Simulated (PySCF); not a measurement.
# C₂H₉AlCl₂O₃Ti, an adsorbate on a surface model (titania monomer): interaction energy

Aim: the interaction energy of `[OH][Ti]([OH])([OH])[Cl]` with `[CH3][Al]([CH3])[Cl]`.

Programs: PySCF 2.14.0. All values are calculated, for the isolated system unless a continuum is named. Atoms count from 0, parts from 1.

## 1. The system as given

18 atoms, charge 0, multiplicity 1; geometry: GFN2-xTB, rigid scan. Parts: 1 = atoms 0–7, `[OH][Ti]([OH])([OH])[Cl]`, charge 0; 2 = atoms 8–17, `[CH3][Al]([CH3])[Cl]`, charge 0.

## 2. Counterpoise and decomposition: 1.78 Å

The job: settings as JSON, then the geometry in Å.

```
{"job": {"kind": "inter", "xc": "TPSSh", "basis": "def2-SVP", "disp": "d3bj"}, "charge": 0, "multiplicity": 1, "parts": [{"atoms": "0-7", "charge": 0, "multiplicity": 1}, {"atoms": "8-17", "charge": 0, "multiplicity": 1}]}
O      2.363298     0.020479     1.298735
Ti     0.535363     0.683568     0.647118
O      0.798690     0.302927    -0.995136
O     -0.935565     1.509078     0.727600
Cl    -0.298292    -1.234597     1.371540
H      2.632331    -0.900815     1.205675
H      0.361494     0.102112    -1.825774
H     -1.856109     1.771387     0.655210
C      1.150850     1.255300     3.653120
Al     2.688381     1.437758     2.321488
C      4.609855     1.872173     2.495163
Cl     1.741119     2.721519     0.859237
H      1.185444     0.292270     4.180317
H      0.163186     1.285359     3.143177
H      1.109587     2.014804     4.438267
H      5.090601     2.247082     1.588038
H      4.732689     2.643290     3.254888
H      5.197601     1.017755     2.836082
```

Level: TPSSh-D3(BJ)/def2-SVP interaction energy, counterpoise and uncorrected, gas phase.

Run with:

```bash
OMP_NUM_THREADS=1 python cluster_run.py task.json out
```

This one command runs all jobs of the session in turn.

What it wrote:

```text
part 1, own basis, geometry of the cluster
coarse grid: 36728 points
cycle   1  E = -1536.4048455810  dE =  5.698e-01  |g| = 1.555e+00  |ddm| = 3.215e+00
cycle   2  E = -1518.8405225063  dE =  1.756e+01  |g| = 8.177e+00  |ddm| = 5.070e+00
cycle   3  E = -1536.6415263743  dE = -1.780e+01  |g| = 1.188e+00  |ddm| = 4.543e+00
cycle   4  E = -1536.5400668377  dE =  1.015e-01  |g| = 1.338e+00  |ddm| = 1.478e+00
cycle   5  E = -1536.8944653629  dE = -3.544e-01  |g| = 3.109e-01  |ddm| = 7.661e-01
cycle   6  E = -1536.9014125301  dE = -6.947e-03  |g| = 2.512e-01  |ddm| = 2.376e-01
cycle   7  E = -1536.9158196198  dE = -1.441e-02  |g| = 4.846e-02  |ddm| = 1.823e-01
cycle   8  E = -1536.9164272398  dE = -6.076e-04  |g| = 1.080e-02  |ddm| = 5.636e-02
cycle   9  E = -1536.9164544500  dE = -2.721e-05  |g| = 1.984e-03  |ddm| = 1.079e-02
cycle  10  E = -1536.9164556077  dE = -1.158e-06  |g| = 3.615e-04  |ddm| = 2.060e-03
final grid: 74744 points
cycle  11  E = -1536.9164596404  dE =  1.641e-07  |g| = 1.400e-03  |ddm| = 2.155e-03
cycle  12  E = -1536.9164535815  dE =  6.059e-06  |g| = 5.245e-03  |ddm| = 4.782e-03
cycle  13  E = -1536.9164600355  dE = -6.454e-06  |g| = 4.414e-04  |ddm| = 3.897e-03
cycle  14  E = -1536.9164600856  dE = -5.012e-08  |g| = 7.911e-05  |ddm| = 4.080e-04
cycle  15  E = -1536.9164600868  dE = -1.158e-09  |g| = 2.889e-05  |ddm| = 7.489e-05
cycle  16  E = -1536.9164600870  dE = -1.908e-10  |g| = 6.719e-06  |ddm| = 3.108e-05
converged SCF energy = -1536.9164600870

part 2, own basis, geometry of the cluster
coarse grid: 37864 points
cycle   1  E = -782.1859166198  dE = -9.312e-02  |g| = 5.636e-01  |ddm| = 2.984e+00
cycle   2  E = -782.1220048265  dE =  6.391e-02  |g| = 7.233e-01  |ddm| = 1.509e+00
cycle   3  E = -782.2812612447  dE = -1.593e-01  |g| = 3.050e-02  |ddm| = 8.746e-01
cycle   4  E = -782.2814960152  dE = -2.348e-04  |g| = 1.806e-02  |ddm| = 5.732e-02
cycle   5  E = -782.2815816286  dE = -8.561e-05  |g| = 5.900e-03  |ddm| = 2.341e-02
cycle   6  E = -782.2815920304  dE = -1.040e-05  |g| = 8.715e-04  |ddm| = 6.947e-03
cycle   7  E = -782.2815922417  dE = -2.113e-07  |g| = 1.751e-04  |ddm| = 1.146e-03
final grid: 78288 points
cycle   8  E = -782.2815921185  dE = -7.645e-08  |g| = 1.415e-04  |ddm| = 1.221e-03
cycle   9  E = -782.2815921165  dE =  2.055e-09  |g| = 1.658e-04  |ddm| = 4.098e-04
cycle  10  E = -782.2815921248  dE = -8.281e-09  |g| = 1.983e-05  |ddm| = 2.335e-04
cycle  11  E = -782.2815921249  dE = -1.075e-10  |g| = 5.941e-06  |ddm| = 2.654e-05
converged SCF energy = -782.2815921249

part 1, own basis, relaxed alone
coarse grid: 36728 points
cycle   1  E = -1536.5663996902  dE =  6.149e-01  |g| = 1.456e+00  |ddm| = 3.308e+00
cycle   2  E = -1530.1123437439  dE =  6.454e+00  |g| = 6.336e+00  |ddm| = 3.566e+00
cycle   3  E = -1536.7943061815  dE = -6.682e+00  |g| = 9.114e-01  |ddm| = 2.933e+00
cycle   4  E = -1536.9009233234  dE = -1.066e-01  |g| = 5.300e-01  |ddm| = 1.068e+00
cycle   5  E = -1536.9657204637  dE = -6.480e-02  |g| = 1.175e-01  |ddm| = 4.418e-01
cycle   6  E = -1536.9691291227  dE = -3.409e-03  |g| = 2.426e-02  |ddm| = 1.236e-01
cycle   7  E = -1536.9692738932  dE = -1.448e-04  |g| = 2.963e-03  |ddm| = 1.805e-02
cycle   8  E = -1536.9692754943  dE = -1.601e-06  |g| = 1.869e-03  |ddm| = 3.760e-03
final grid: 74744 points
cycle   9  E = -1536.9693529494  dE =  2.816e-06  |g| = 4.248e-03  |ddm| = 4.266e-03
cycle  10  E = -1536.9693359201  dE =  1.703e-05  |g| = 1.009e-02  |ddm| = 9.431e-03
cycle  11  E = -1536.9693565784  dE = -2.066e-05  |g| = 3.996e-04  |ddm| = 6.657e-03
cycle  12  E = -1536.9693566093  dE = -3.094e-08  |g| = 1.516e-04  |ddm| = 3.526e-04
cycle  13  E = -1536.9693566146  dE = -5.259e-09  |g| = 1.223e-05  |ddm| = 1.039e-04
cycle  14  E = -1536.9693566146  dE = -1.592e-11  |g| = 7.415e-06  |ddm| = 1.898e-05
converged SCF energy = -1536.9693566146

part 2, own basis, relaxed alone
coarse grid: 37864 points
cycle   1  E = -782.2148912990  dE = -3.495e-02  |g| = 5.484e-01  |ddm| = 3.004e+00
cycle   2  E = -782.1751088628  dE =  3.978e-02  |g| = 6.555e-01  |ddm| = 1.299e+00
cycle   3  E = -782.2992440699  dE = -1.241e-01  |g| = 3.504e-02  |ddm| = 7.178e-01
cycle   4  E = -782.2995259265  dE = -2.819e-04  |g| = 1.686e-02  |ddm| = 6.606e-02
cycle   5  E = -782.2996008003  dE = -7.487e-05  |g| = 3.354e-03  |ddm| = 2.422e-02
cycle   6  E = -782.2996041035  dE = -3.303e-06  |g| = 6.374e-04  |ddm| = 4.833e-03
final grid: 78288 points
cycle   7  E = -782.2996503811  dE = -3.540e-08  |g| = 6.389e-04  |ddm| = 1.976e-03
cycle   8  E = -782.2996503201  dE =  6.097e-08  |g| = 7.848e-04  |ddm| = 1.840e-03
cycle   9  E = -782.2996505077  dE = -1.876e-07  |g| = 5.889e-05  |ddm| = 1.010e-03
cycle  10  E = -782.2996505087  dE = -9.464e-10  |g| = 6.949e-06  |ddm| = 7.543e-05
converged SCF energy = -782.2996505087

cluster
final grid: 153024 points
cycle   1  E = -2319.2844152657  dE = -1.293e-01  |g| = 2.838e-01  |ddm| = 1.781e+00
cycle   2  E = -2319.2095737879  dE =  7.484e-02  |g| = 6.237e-01  |ddm| = 7.534e-01
cycle   3  E = -2319.2943298872  dE = -8.476e-02  |g| = 1.991e-01  |ddm| = 5.880e-01
cycle   4  E = -2319.3031316580  dE = -8.802e-03  |g| = 3.407e-02  |ddm| = 1.522e-01
cycle   5  E = -2319.3032766369  dE = -1.450e-04  |g| = 2.003e-02  |ddm| = 3.803e-02
cycle   6  E = -2319.3033570643  dE = -8.043e-05  |g| = 7.107e-03  |ddm| = 1.791e-02
cycle   7  E = -2319.3033663656  dE = -9.301e-06  |g| = 2.630e-03  |ddm| = 6.144e-03
cycle   8  E = -2319.3033676940  dE = -1.328e-06  |g| = 5.885e-04  |ddm| = 2.082e-03
cycle   9  E = -2319.3033677806  dE = -8.663e-08  |g| = 1.316e-04  |ddm| = 6.682e-04
cycle  10  E = -2319.3033677834  dE = -2.857e-09  |g| = 8.126e-05  |ddm| = 2.408e-04
cycle  11  E = -2319.3033677853  dE = -1.846e-09  |g| = 1.609e-05  |ddm| = 1.079e-04
cycle  12  E = -2319.3033677853  dE = -6.457e-11  |g| = 3.299e-06  |ddm| = 1.746e-05
converged SCF energy = -2319.3033677853

part 1 in the basis of the cluster
final grid: 153024 points
cycle   1  E = -1536.9291817322  dE = -1.271e-02  |g| = 4.142e-02  |ddm| = 9.053e-01
cycle   2  E = -1536.9271947024  dE =  1.987e-03  |g| = 1.049e-01  |ddm| = 1.112e-01
cycle   3  E = -1536.9294593774  dE = -2.265e-03  |g| = 2.011e-02  |ddm| = 9.451e-02
cycle   4  E = -1536.9295431006  dE = -8.372e-05  |g| = 9.706e-03  |ddm| = 2.265e-02
cycle   5  E = -1536.9295640609  dE = -2.096e-05  |g| = 2.701e-03  |ddm| = 8.153e-03
cycle   6  E = -1536.9295651853  dE = -1.124e-06  |g| = 1.129e-03  |ddm| = 2.883e-03
cycle   7  E = -1536.9295655344  dE = -3.491e-07  |g| = 9.020e-05  |ddm| = 1.401e-03
cycle   8  E = -1536.9295655365  dE = -2.125e-09  |g| = 2.977e-05  |ddm| = 1.153e-04
cycle   9  E = -1536.9295655366  dE = -7.435e-11  |g| = 2.365e-05  |ddm| = 3.766e-05
converged SCF energy = -1536.9295655366

part 2 in the basis of the cluster
final grid: 153024 points
cycle   1  E = -782.2861673788  dE = -4.574e-03  |g| = 1.154e-02  |ddm| = 5.099e-01
cycle   2  E = -782.2861661322  dE =  1.247e-06  |g| = 1.218e-02  |ddm| = 3.482e-02
cycle   3  E = -782.2862099068  dE = -4.377e-05  |g| = 1.419e-03  |ddm| = 1.917e-02
cycle   4  E = -782.2862104595  dE = -5.527e-07  |g| = 5.782e-04  |ddm| = 2.823e-03
cycle   5  E = -782.2862105546  dE = -9.510e-08  |g| = 1.354e-04  |ddm| = 7.998e-04
cycle   6  E = -782.2862105591  dE = -4.521e-09  |g| = 4.727e-05  |ddm| = 2.074e-04
cycle   7  E = -782.2862105598  dE = -6.746e-10  |g| = 6.630e-06  |ddm| = 5.790e-05
converged SCF energy = -782.2862105598

Interaction energy (kcal/mol)
  counterpoise      -62.183
  uncorrected       -73.298
  dispersion part    -7.219
  deformation        44.290
  binding           -17.893

Decomposition of the uncorrected value (kcal/mol)
  electrostatic    -135.515
  Pauli             162.456
  orbital           -93.021
  dispersion         -7.219

Charge of each part in the cluster: 0.025 -0.025
```

Wall time 93 s (1 thread of Arm Neoverse V2, shared host); peak memory 0.59 GiB.

Contacts at this geometry (a selection, picked against the atoms' radii; other short pairs can be missing):

```csv
atoms,distance (Å),kind (by distance and angle),angle (°)
O0···Al9,1.78,bonding distance,–
Ti1···Cl11,2.38,bonding distance,–
Ti1···H13,2.59,inside the van der Waals sum,–
Ti1···C8,3.12,inside the van der Waals sum,–
```

The decomposition goes in steps from the parts' own densities: electrostatics between them unchanged, then the rise on making their orbitals orthogonal (called Pauli here; it holds the exchange-correlation between the parts too, so it can be small or negative at long range), then orbital relaxation, then the dispersion term. Charges of the parts share the cluster's density out in proportion to the parts' own densities.

The SCF energies in the log hold no dispersion term; the tabulated energies do.

The parts:

| part | SMILES | deformation (kcal/mol) | HOMO alone (eV) | charge in the cluster (e) |
| --- | --- | --- | --- | --- |
| 1 | [OH][Ti]([OH])([OH])[Cl] | 33.01 | -7.20 | 0.025 |
| 2 | [CH3][Al]([CH3])[Cl] | 11.28 | -7.09 | -0.025 |

## 3. Interaction energy: 1.87 Å

The job: settings as JSON, then the geometry in Å.

```
{"job": {"kind": "inter", "xc": "TPSSh", "basis": "def2-SVP", "disp": "d3bj"}, "charge": 0, "multiplicity": 1, "parts": [{"atoms": "0-7", "charge": 0, "multiplicity": 1}, {"atoms": "8-17", "charge": 0, "multiplicity": 1}]}
O      2.363298     0.020479     1.298735
Ti     0.535363     0.683568     0.647118
O      0.798690     0.302927    -0.995136
O     -0.935565     1.509078     0.727600
Cl    -0.298292    -1.234597     1.371540
H      2.632331    -0.900815     1.205675
H      0.361494     0.102112    -1.825774
H     -1.856109     1.771387     0.655210
C      1.167104     1.326163     3.704258
Al     2.704635     1.508622     2.372626
C      4.626109     1.943037     2.546300
Cl     1.757373     2.792383     0.910375
H      1.201698     0.363134     4.231455
H      0.179440     1.356223     3.194315
H      1.125841     2.085668     4.489404
H      5.106855     2.317946     1.639176
H      4.748943     2.714154     3.306026
H      5.213856     1.088619     2.887219
```

Level: TPSSh-D3(BJ)/def2-SVP interaction energy, counterpoise and uncorrected, gas phase.

What it wrote:

```text
part 1, own basis, geometry of the cluster: E = -1536.9164600870 (as before)

part 2, own basis, geometry of the cluster
coarse grid: 37864 points
cycle   1  E = -782.1859166783  dE = -9.312e-02  |g| = 5.636e-01  |ddm| = 2.984e+00
cycle   2  E = -782.1220049724  dE =  6.391e-02  |g| = 7.233e-01  |ddm| = 1.509e+00
cycle   3  E = -782.2812612975  dE = -1.593e-01  |g| = 3.050e-02  |ddm| = 8.746e-01
cycle   4  E = -782.2814960674  dE = -2.348e-04  |g| = 1.806e-02  |ddm| = 5.732e-02
cycle   5  E = -782.2815816807  dE = -8.561e-05  |g| = 5.900e-03  |ddm| = 2.341e-02
cycle   6  E = -782.2815920825  dE = -1.040e-05  |g| = 8.715e-04  |ddm| = 6.947e-03
cycle   7  E = -782.2815922938  dE = -2.113e-07  |g| = 1.751e-04  |ddm| = 1.146e-03
final grid: 78288 points
cycle   8  E = -782.2815921707  dE = -7.645e-08  |g| = 1.415e-04  |ddm| = 1.221e-03
cycle   9  E = -782.2815921687  dE =  2.053e-09  |g| = 1.658e-04  |ddm| = 4.098e-04
cycle  10  E = -782.2815921770  dE = -8.282e-09  |g| = 1.983e-05  |ddm| = 2.335e-04
cycle  11  E = -782.2815921771  dE = -1.053e-10  |g| = 5.941e-06  |ddm| = 2.654e-05
converged SCF energy = -782.2815921771

part 1, own basis, relaxed alone: E = -1536.9693566146 (as before)

part 2, own basis, relaxed alone: E = -782.2996505087 (as before)

cluster
final grid: 153024 points
cycle   1  E = -2319.2937459230  dE = -1.166e-01  |g| = 2.413e-01  |ddm| = 1.669e+00
cycle   2  E = -2319.2405757265  dE =  5.317e-02  |g| = 5.308e-01  |ddm| = 6.279e-01
cycle   3  E = -2319.3003704015  dE = -5.979e-02  |g| = 1.782e-01  |ddm| = 4.931e-01
cycle   4  E = -2319.3075168282  dE = -7.146e-03  |g| = 2.908e-02  |ddm| = 1.382e-01
cycle   5  E = -2319.3076312197  dE = -1.144e-04  |g| = 1.681e-02  |ddm| = 3.444e-02
cycle   6  E = -2319.3076898032  dE = -5.858e-05  |g| = 5.504e-03  |ddm| = 1.510e-02
cycle   7  E = -2319.3076953245  dE = -5.521e-06  |g| = 2.330e-03  |ddm| = 5.232e-03
cycle   8  E = -2319.3076963728  dE = -1.048e-06  |g| = 4.899e-04  |ddm| = 1.852e-03
cycle   9  E = -2319.3076964337  dE = -6.083e-08  |g| = 1.032e-04  |ddm| = 5.683e-04
cycle  10  E = -2319.3076964355  dE = -1.814e-09  |g| = 6.408e-05  |ddm| = 1.824e-04
cycle  11  E = -2319.3076964366  dE = -1.083e-09  |g| = 1.543e-05  |ddm| = 8.431e-05
cycle  12  E = -2319.3076964366  dE = -5.457e-11  |g| = 2.998e-06  |ddm| = 1.716e-05
converged SCF energy = -2319.3076964366

part 1 in the basis of the cluster
final grid: 153024 points
cycle   1  E = -1536.9285738439  dE = -1.210e-02  |g| = 4.009e-02  |ddm| = 8.769e-01
cycle   2  E = -1536.9267072453  dE =  1.867e-03  |g| = 1.016e-01  |ddm| = 1.077e-01
cycle   3  E = -1536.9288350782  dE = -2.128e-03  |g| = 1.948e-02  |ddm| = 9.124e-02
cycle   4  E = -1536.9289134945  dE = -7.842e-05  |g| = 9.452e-03  |ddm| = 2.185e-02
cycle   5  E = -1536.9289333944  dE = -1.990e-05  |g| = 2.642e-03  |ddm| = 7.879e-03
cycle   6  E = -1536.9289344759  dE = -1.082e-06  |g| = 1.091e-03  |ddm| = 2.801e-03
cycle   7  E = -1536.9289348021  dE = -3.261e-07  |g| = 8.883e-05  |ddm| = 1.350e-03
cycle   8  E = -1536.9289348041  dE = -2.080e-09  |g| = 2.630e-05  |ddm| = 1.122e-04
cycle   9  E = -1536.9289348042  dE = -4.911e-11  |g| = 2.260e-05  |ddm| = 3.448e-05
converged SCF energy = -1536.9289348042

part 2 in the basis of the cluster
final grid: 153024 points
cycle   1  E = -782.2859302331  dE = -4.336e-03  |g| = 1.111e-02  |ddm| = 4.903e-01
cycle   2  E = -782.2859302929  dE = -5.978e-08  |g| = 1.163e-02  |ddm| = 3.347e-02
cycle   3  E = -782.2859699579  dE = -3.967e-05  |g| = 1.376e-03  |ddm| = 1.816e-02
cycle   4  E = -782.2859704806  dE = -5.227e-07  |g| = 5.630e-04  |ddm| = 2.759e-03
cycle   5  E = -782.2859705716  dE = -9.099e-08  |g| = 1.276e-04  |ddm| = 7.754e-04
cycle   6  E = -782.2859705756  dE = -3.999e-09  |g| = 4.533e-05  |ddm| = 1.945e-04
cycle   7  E = -782.2859705762  dE = -6.188e-10  |g| = 6.188e-06  |ddm| = 5.449e-05
converged SCF energy = -782.2859705762

Interaction energy (kcal/mol)
  counterpoise      -65.214
  uncorrected       -75.779
  dispersion part    -6.987
  deformation        44.290
  binding           -20.924

Decomposition of the uncorrected value (kcal/mol)
  electrostatic    -111.342
  Pauli             124.488
  orbital           -81.939
  dispersion         -6.987

Charge of each part in the cluster: 0.031 -0.031
```

It took 76 s on 1 thread of Arm Neoverse V2, shared host; peak memory 0.59 GiB.

In short: -65.21 kcal/mol with counterpoise, basis-set superposition error 10.57.

## 4. Counterpoise and decomposition: 1.96 Å

The job: settings as JSON, then the geometry in Å.

```
{"job": {"kind": "inter", "xc": "TPSSh", "basis": "def2-SVP", "disp": "d3bj"}, "charge": 0, "multiplicity": 1, "parts": [{"atoms": "0-7", "charge": 0, "multiplicity": 1}, {"atoms": "8-17", "charge": 0, "multiplicity": 1}]}
O      2.363298     0.020479     1.298735
Ti     0.535363     0.683568     0.647118
O      0.798690     0.302927    -0.995136
O     -0.935565     1.509078     0.727600
Cl    -0.298292    -1.234597     1.371540
H      2.632331    -0.900815     1.205675
H      0.361494     0.102112    -1.825774
H     -1.856109     1.771387     0.655210
C      1.183358     1.397027     3.755396
Al     2.720889     1.579486     2.423763
C      4.642363     2.013901     2.597438
Cl     1.773627     2.863247     0.961513
H      1.217952     0.433998     4.282593
H      0.195694     1.427087     3.245452
H      1.142096     2.156532     4.540542
H      5.123109     2.388810     1.690313
H      4.765197     2.785018     3.357163
H      5.230110     1.159483     2.938357
```

Level: TPSSh-D3(BJ)/def2-SVP interaction energy, counterpoise and uncorrected, gas phase.

What it wrote:

```text
part 1, own basis, geometry of the cluster: E = -1536.9164600870 (as before)

part 2, own basis, geometry of the cluster
coarse grid: 37864 points
cycle   1  E = -782.1859167209  dE = -9.312e-02  |g| = 5.636e-01  |ddm| = 2.984e+00
cycle   2  E = -782.1220049673  dE =  6.391e-02  |g| = 7.233e-01  |ddm| = 1.509e+00
cycle   3  E = -782.2812612915  dE = -1.593e-01  |g| = 3.050e-02  |ddm| = 8.746e-01
cycle   4  E = -782.2814960626  dE = -2.348e-04  |g| = 1.806e-02  |ddm| = 5.732e-02
cycle   5  E = -782.2815816767  dE = -8.561e-05  |g| = 5.900e-03  |ddm| = 2.341e-02
cycle   6  E = -782.2815920786  dE = -1.040e-05  |g| = 8.715e-04  |ddm| = 6.947e-03
cycle   7  E = -782.2815922899  dE = -2.113e-07  |g| = 1.751e-04  |ddm| = 1.146e-03
final grid: 78288 points
cycle   8  E = -782.2815921669  dE = -7.645e-08  |g| = 1.415e-04  |ddm| = 1.221e-03
cycle   9  E = -782.2815921649  dE =  2.050e-09  |g| = 1.658e-04  |ddm| = 4.098e-04
cycle  10  E = -782.2815921732  dE = -8.283e-09  |g| = 1.983e-05  |ddm| = 2.335e-04
cycle  11  E = -782.2815921733  dE = -1.097e-10  |g| = 5.941e-06  |ddm| = 2.654e-05
converged SCF energy = -782.2815921733

part 1, own basis, relaxed alone: E = -1536.9693566146 (as before)

part 2, own basis, relaxed alone: E = -782.2996505087 (as before)

cluster
final grid: 153024 points
cycle   1  E = -2319.2966830312  dE = -1.046e-01  |g| = 2.064e-01  |ddm| = 1.571e+00
cycle   2  E = -2319.2595588846  dE =  3.712e-02  |g| = 4.497e-01  |ddm| = 5.236e-01
cycle   3  E = -2319.3010543284  dE = -4.150e-02  |g| = 1.607e-01  |ddm| = 4.136e-01
cycle   4  E = -2319.3069279895  dE = -5.874e-03  |g| = 2.505e-02  |ddm| = 1.260e-01
cycle   5  E = -2319.3070206374  dE = -9.265e-05  |g| = 1.436e-02  |ddm| = 3.164e-02
cycle   6  E = -2319.3070646764  dE = -4.404e-05  |g| = 4.341e-03  |ddm| = 1.302e-02
cycle   7  E = -2319.3070681136  dE = -3.437e-06  |g| = 2.054e-03  |ddm| = 4.676e-03
cycle   8  E = -2319.3070689535  dE = -8.398e-07  |g| = 4.213e-04  |ddm| = 1.685e-03
cycle   9  E = -2319.3070689992  dE = -4.569e-08  |g| = 7.790e-05  |ddm| = 4.979e-04
cycle  10  E = -2319.3070690005  dE = -1.342e-09  |g| = 3.298e-05  |ddm| = 1.132e-04
cycle  11  E = -2319.3070690008  dE = -2.910e-10  |g| = 7.873e-06  |ddm| = 4.259e-05
converged SCF energy = -2319.3070690008

part 1 in the basis of the cluster
final grid: 153024 points
cycle   1  E = -1536.9279738279  dE = -1.150e-02  |g| = 3.874e-02  |ddm| = 8.495e-01
cycle   2  E = -1536.9262260578  dE =  1.748e-03  |g| = 9.824e-02  |ddm| = 1.042e-01
cycle   3  E = -1536.9282187953  dE = -1.993e-03  |g| = 1.885e-02  |ddm| = 8.795e-02
cycle   4  E = -1536.9282920061  dE = -7.321e-05  |g| = 9.216e-03  |ddm| = 2.110e-02
cycle   5  E = -1536.9283109565  dE = -1.895e-05  |g| = 2.580e-03  |ddm| = 7.628e-03
cycle   6  E = -1536.9283119931  dE = -1.037e-06  |g| = 1.054e-03  |ddm| = 2.718e-03
cycle   7  E = -1536.9283122969  dE = -3.038e-07  |g| = 8.835e-05  |ddm| = 1.301e-03
cycle   8  E = -1536.9283122990  dE = -2.089e-09  |g| = 2.273e-05  |ddm| = 1.105e-04
cycle   9  E = -1536.9283122990  dE = -2.592e-11  |g| = 2.119e-05  |ddm| = 3.109e-05
converged SCF energy = -1536.9283122990

part 2 in the basis of the cluster
final grid: 153024 points
cycle   1  E = -782.2857059999  dE = -4.111e-03  |g| = 1.071e-02  |ddm| = 4.722e-01
cycle   2  E = -782.2857071614  dE = -1.162e-06  |g| = 1.112e-02  |ddm| = 3.217e-02
cycle   3  E = -782.2857432703  dE = -3.611e-05  |g| = 1.330e-03  |ddm| = 1.723e-02
cycle   4  E = -782.2857437614  dE = -4.911e-07  |g| = 5.500e-04  |ddm| = 2.695e-03
cycle   5  E = -782.2857438490  dE = -8.761e-08  |g| = 1.202e-04  |ddm| = 7.539e-04
cycle   6  E = -782.2857438525  dE = -3.557e-09  |g| = 4.285e-05  |ddm| = 1.817e-04
cycle   7  E = -782.2857438531  dE = -5.489e-10  |g| = 5.748e-06  |ddm| = 5.059e-05
converged SCF energy = -782.2857438531

Interaction energy (kcal/mol)
  counterpoise      -65.118
  uncorrected       -75.151
  dispersion part    -6.752
  deformation        44.290
  binding           -20.828

Decomposition of the uncorrected value (kcal/mol)
  electrostatic     -91.646
  Pauli              95.402
  orbital           -72.155
  dispersion         -6.752

Charge of each part in the cluster: 0.034 -0.034
```

Run time: 74 s. Hardware: 1 thread of Arm Neoverse V2, shared host; peak memory 0.59 GiB.

In short: -65.12 kcal/mol with counterpoise, basis-set superposition error 10.03.

(Part 1 of 3 ends here.)
